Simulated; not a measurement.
Write a Python script for the program through its Python package that makes a short molecular-dynamics run of C₂H₅FSi, SMILES C=C(F)[SiH3]. Settings (for the species named): B3LYP, 6-31G basis, multiplicity 1, D4 dispersion.

```xyz
9

C     0.4477    1.1652   -0.8869
C     0.6223    0.2159   -0.0285
F     1.8625    0.0671    0.4055
Si   -0.5585   -0.9443    0.6134
H     1.2205    1.8412   -1.2328
H    -0.5830    1.4289   -1.3152
H    -1.9395   -0.6504    0.0351
H    -0.2423   -2.3373    0.2549
H    -0.7411   -0.8326    2.1373
```

The script, `c2h5fsi.py`:
```python
"""Molecular dynamics of one C2H5FSi molecule."""

import dft
import numpy as np

geometry = (
    dft.Crystal.molecule()
    .atom("C", (0.4477, 1.1652, -0.8869))
    .atom("C", (0.6223, 0.2159, -0.0285))
    .atom("F", (1.8625, 0.0671, 0.4055))
    .atom("Si", (-0.5585, -0.9443, 0.6134))
    .atom("H", (1.2205, 1.8412, -1.2328))
    .atom("H", (-0.583, 1.4289, -1.3152))
    .atom("H", (-1.9395, -0.6504, 0.0351))
    .atom("H", (-0.2423, -2.3373, 0.2549))
    .atom("H", (-0.7411, -0.8326, 2.1373))
)

model = (
    geometry.calculation()
    .basis(gaussian="6-31G")
    .functional("B3LYP", dispersion="d4")
)
symbols = [site.symbol for site in geometry.cartesian_sites]
start = np.array([site.position_ang for site in geometry.cartesian_sites], dtype=float)
summary = model.relax(force_tolerance=0.02).run().report
end = np.array(summary["positions_ang"])
minimum = dft.Crystal.molecule()
for symbol, place in zip(symbols, end):
    minimum = minimum.atom(symbol, place.tolist())

# dynamics from the relaxed geometry
model = (
    minimum.calculation()
    .basis(gaussian="6-31G")
    .functional("B3LYP", dispersion="d4")
    .md("nve", timestep=1.0, steps=30, temperature=800, initial_velocities="maxwell_boltzmann", seed=14)
)
frames = []
out = model.session().plan().execute(on_event=lambda e: frames.append(e["data"]) if e["event"] == "md_step" else None)
print("t (fs)   E_pot (eV)      E_kin (eV)   T (K)   d(0-1) (A)")
for f in frames[::3]:
    xyz = np.array(f["positions_ang"])
    print(f"{f['time_fs']:6.2f} {f['lagrangian_ev']:14.5f} {f['e_kin_ev']:10.5f} {f['temperature_k']:8.1f} {np.linalg.norm(xyz[0] - xyz[1]):9.4f}")
kept = np.array([f["conserved_ev"] for f in frames])
print(f"conserved energy moves by at most {1000 * np.ptp(kept):.3f} meV")
```

Output of `python c2h5fsi.py`:
```text
t (fs)   E_pot (eV)      E_kin (eV)   T (K)   d(0-1) (A)
  0.00   -12747.28337    0.72386    800.0    1.3316
  3.00   -12747.01418    0.46381    512.6    1.3083
  6.00   -12746.86490    0.31397    347.0    1.3043
  9.00   -12746.88216    0.32583    360.1    1.3244
 12.00   -12746.65401    0.10778    119.1    1.3480
 15.00   -12746.91459    0.35684    394.4    1.3535
 18.00   -12746.92031    0.36928    408.1    1.3392
 21.00   -12746.96386    0.41172    455.0    1.3180
 24.00   -12747.07661    0.52065    575.4    1.3089
 27.00   -12746.86665    0.31709    350.4    1.3222
 30.00   -12746.90536    0.34896    385.7    1.3496
conserved energy moves by at most 13.282 meV
```

Notes:
- Total energies depend on the basis set; only differences at equal settings carry meaning.
- The trajectory is only some femtoseconds long, so its temperature is not equilibrated; where the script doesn't relax first, it starts from a rough generated geometry.
- b3lyp holds the VWN-RPA fit, as in Gaussian; the form of ORCA and Turbomole is b3lyp5.
- The temperature counts the internal degrees of freedom alone.
- With hydrogen a step over 0.5 fs is long.
- Wall time of the script: 84 s on 1 thread of Arm Neoverse V1, with other jobs on the host, peak memory 0.2 GiB.

(Lines on the test bed's own set-up are left out of the output.)
